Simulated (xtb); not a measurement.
# triplet TiIF3, step by step

We compute a structure relaxation (triplet TiIF3, GFN0-xTB), then vibrational wavenumbers (triplet TiIF3, GFN0-xTB) of F3ITi. 

The calculation is run with xtb 6.7.1.

2 further runs of the same task are left out: 2 set aside as unsound or not needed.

## Step 1: The system as given

The species is TiIF3 (5 atoms), meant as a triplet with charge 0. SMILES of the parent species: `[F][Ti]([F])([F])[I]`. Geometry: a GFN2-xTB relaxation, a rough one for these elements and not checked as a minimum. That shape belongs to the parent species and isn't relaxed for this state. The run starts from this shape.

Bond lengths: Ti1–I2 2.593 Å, Ti1–F3 1.692 Å, Ti1–F4 1.692 Å, Ti1–F5 1.692 Å. Angles: I2–Ti1–F3 105.2°, I2–Ti1–F4 105.1°, I2–Ti1–F5 105.2°, F3–Ti1–F4 113.4°, F3–Ti1–F5 113.4°, F4–Ti1–F5 113.4°.

## Step 2: A geometry optimisation at GFN0-xTB (run 1)

Input file input.xyz:

```xyz
5

Ti    -0.00102000     0.00204000    -0.25328000
I      0.00893000    -0.01980000     2.33920000
F      1.63007000     0.01001000    -0.70166000
F     -0.82232000     1.41811000    -0.68003000
F     -0.81566000    -1.41035000    -0.70422000
```

Command:

```sh
$ xtb input.xyz -c 0 -u 2 -o vtight --json --pop --gfn 0 > run.log 2> xtb.err
```

Output:

```text
* xtb version 6.7.1
[...]
          :  # basis functions                  32          :
[...]
          :  # electrons                        32          :
[...]
 Zeroth order Hamiltonian       ...        0 min,  0.000 sec ( 13.161%)
[...]
   *** GEOMETRY OPTIMIZATION CONVERGED AFTER 11 ITERATIONS ***
[...]
         ::                     SUMMARY                     ::
         :::::::::::::::::::::::::::::::::::::::::::::::::::::
         :: total energy             -16.964695784571 Eh    ::
         :: gradient norm              0.000046549062 Eh/a0 ::
         :: HOMO-LUMO gap              0.000863431523 eV    ::
         ::.................................................::
         :: H0 energy                -16.690478417917 Eh    ::
         :: repulsion energy           0.023629111784 Eh    ::
         :: electrostat energy        -0.296611057476 Eh    ::
         :: -> Gsolv                   0.000000000000 Eh    ::
         ::    -> Gsasa                0.000000000000 Eh    ::
         ::    -> Gshift               0.000000000000 Eh    ::
         :: dispersion energy         -0.001235420962 Eh    ::
         :: short-range corr.          0.000000000000 Eh    ::
         :: add. restraining           0.000000000000 Eh    ::
         :: total charge              -0.000000000000 e     ::
         :::::::::::::::::::::::::::::::::::::::::::::::::::::
[...]
        17        0.5042           -0.2932554              -7.9799 (HOMO)
        18        0.4958           -0.2932236              -7.9790 (LUMO)
[...]
     #   Z          covCN         q      C6AA      α(0)
     1  22 Ti       2.778     1.157   200.200    31.253
     2  53 I        0.790    -0.183   383.644    33.834
     3   9 F        0.663    -0.325    12.675     4.103
     4   9 F        0.663    -0.325    12.675     4.103
     5   9 F        0.663    -0.325    12.676     4.103
[...]
     #   Z sym  total        # sym  WBO       # sym  WBO       # sym  WBO
 ---------------------------------------------------------------------------
     1  22 Ti   2.626 --     5 F    0.694     4 F    0.694     3 F    0.694
                             2 I    0.544
     2  53 I    0.575 --     1 Ti   0.544
     3   9 F    0.710 --     1 Ti   0.694
     4   9 F    0.710 --     1 Ti   0.694
     5   9 F    0.710 --     1 Ti   0.694
 ---------------------------------------------------------------------------
[...]
          | TOTAL ENERGY              -16.964695784571 Eh   |
          | GRADIENT NORM               0.000046549062 Eh/α |
          | HOMO-LUMO GAP               0.000863431523 eV   |
           -------------------------------------------------
[...]
```

Standard error:

```text
normal termination of xtb
```

Wall time 0.043 s (1 thread of Intel Xeon 6975P-C (Granite Rapids), shared host).

Step by step:

| step | energy from the first frame kept (eV) |
| --- | --- |
| 0 | 0.0000 |
| 1 | -0.4327 |
| 2 | -0.6064 |
| 3 | -0.6398 |
| 4 | -0.6442 |
| 5 | -0.6452 |
| 6 | -0.6454 |
| 7 | -0.6455 |
| 8 | -0.6456 |
| 9 | -0.6456 |
| 10 | -0.6456 |

After the run. Bond lengths: Ti1–I2 2.839 Å, Ti1–F3 1.826 Å, Ti1–F4 1.826 Å, Ti1–F5 1.826 Å. Angles: I2–Ti1–F3 99.0°, I2–Ti1–F4 99.0°, I2–Ti1–F5 99.0°, F3–Ti1–F4 117.5°, F3–Ti1–F5 117.6°, F4–Ti1–F5 117.7°.

## Step 3: Multiplicity 3: the harmonic vibrations at GFN0-xTB (run 2)

Input file mol.xyz:

```xyz
5
F3ITi
Ti    -0.001975     0.003081    -0.396002
I      0.009184    -0.020916     2.442787
F      1.800497     0.010726    -0.689508
F     -0.907305     1.565870    -0.665531
F     -0.900401    -1.558751    -0.691737
```

Command:

```sh
$ xtb mol.xyz --gfn 0 --hess --json --pop -u 2 -P 1 > mol.out 2> xtb.err
```

Output (excerpt; [...] marks lines left out):

```text
* xtb version 6.7.1
[...]
          :  # basis functions                  32          :
[...]
          :  # electrons                        32          :
[...]
 Zeroth order Hamiltonian       ...        0 min,  0.000 sec ( 12.876%)
[...]
         ::                     SUMMARY                     ::
         :::::::::::::::::::::::::::::::::::::::::::::::::::::
         :: total energy             -16.964695784554 Eh    ::
         :: gradient norm              0.000046705927 Eh/a0 ::
         :: HOMO-LUMO gap              0.000862722259 eV    ::
         ::.................................................::
         :: H0 energy                -16.690478423837 Eh    ::
         :: repulsion energy           0.023629138719 Eh    ::
         :: electrostat energy        -0.296611078411 Eh    ::
         :: -> Gsolv                   0.000000000000 Eh    ::
         ::    -> Gsasa                0.000000000000 Eh    ::
         ::    -> Gshift               0.000000000000 Eh    ::
         :: dispersion energy         -0.001235421025 Eh    ::
         :: short-range corr.          0.000000000000 Eh    ::
         :: add. restraining           0.000000000000 Eh    ::
         :: total charge               0.000000000000 e     ::
         :::::::::::::::::::::::::::::::::::::::::::::::::::::
[...]
        17        0.5042           -0.2932553              -7.9799 (HOMO)
        18        0.4958           -0.2932236              -7.9790 (LUMO)
[...]
 projected vibrational frequencies (cm⁻¹)
eigval :       -0.00    -0.00    -0.00    -0.00    -0.00     0.00
eigval :     -105.45  -105.08    59.63    59.68    87.58   152.16
eigval :      408.80   409.54   430.41
 reduced masses (amu)
   1: 68.88   2: 31.73   3: 52.88   4:107.60   5:111.70   6: 28.79   7: 25.23   8: 25.18
   9: 30.32  10: 30.34  11: 46.41  12: 62.62  13: 26.95  14: 26.99  15: 19.69
 IR intensities (km·mol⁻¹)
   1:  0.05   2:  0.06   3:  0.03   4:  0.01   5:  0.03   6:  0.00   7: 12.30   8: 12.22
[...]
          | TOTAL ENERGY              -16.964695784554 Eh   |
          | TOTAL ENTHALPY            -16.953346137154 Eh   |
          | TOTAL FREE ENERGY         -16.994570990929 Eh   |
          | GRADIENT NORM               0.000046705927 Eh/α |
[...]
```

Standard error:

```text
normal termination of xtb
```

Wall time 0.055 s (1 thread of Intel Xeon 6975P-C (Granite Rapids), shared host).

## Step 4: What came out

| quantity | value |
| --- | --- |
| run 1, GFN0-xTB: total energy at the end | -16.96470 Eh |
| run 1, GFN0-xTB: dipole moment | 4.94 D |
| run 1, GFN0-xTB: HOMO energy (partly filled) | -7.98 eV |
| run 1, GFN0-xTB: LUMO energy | -7.98 eV |
| run 1, GFN0-xTB: dispersion energy | -3.24 kJ/mol |
| run 1, GFN0-xTB: mean polarisability (D4 model) | 77.4 bohr³ |
| multiplicity 3: total energy | -16.96470 Eh |
| multiplicity 3: dipole moment | 4.94 D |
| multiplicity 3: HOMO energy (partly filled) | -7.98 eV |
| multiplicity 3: LUMO energy | -7.98 eV |
| multiplicity 3: dispersion energy | -3.24 kJ/mol |
| multiplicity 3: mean polarisability (D4 model) | 77.4 bohr³ |
| multiplicity 3: lowest harmonic wavenumber | 105i cm⁻¹ (imaginary) |
| multiplicity 3: highest harmonic wavenumber | 430 cm⁻¹ |

What this shows: The optimisation (run 1, GFN0-xTB) took 11 steps and changed the energy by -0.646 eV. 2 modes are imaginary (lowest 105i cm⁻¹): a higher-order saddle point.
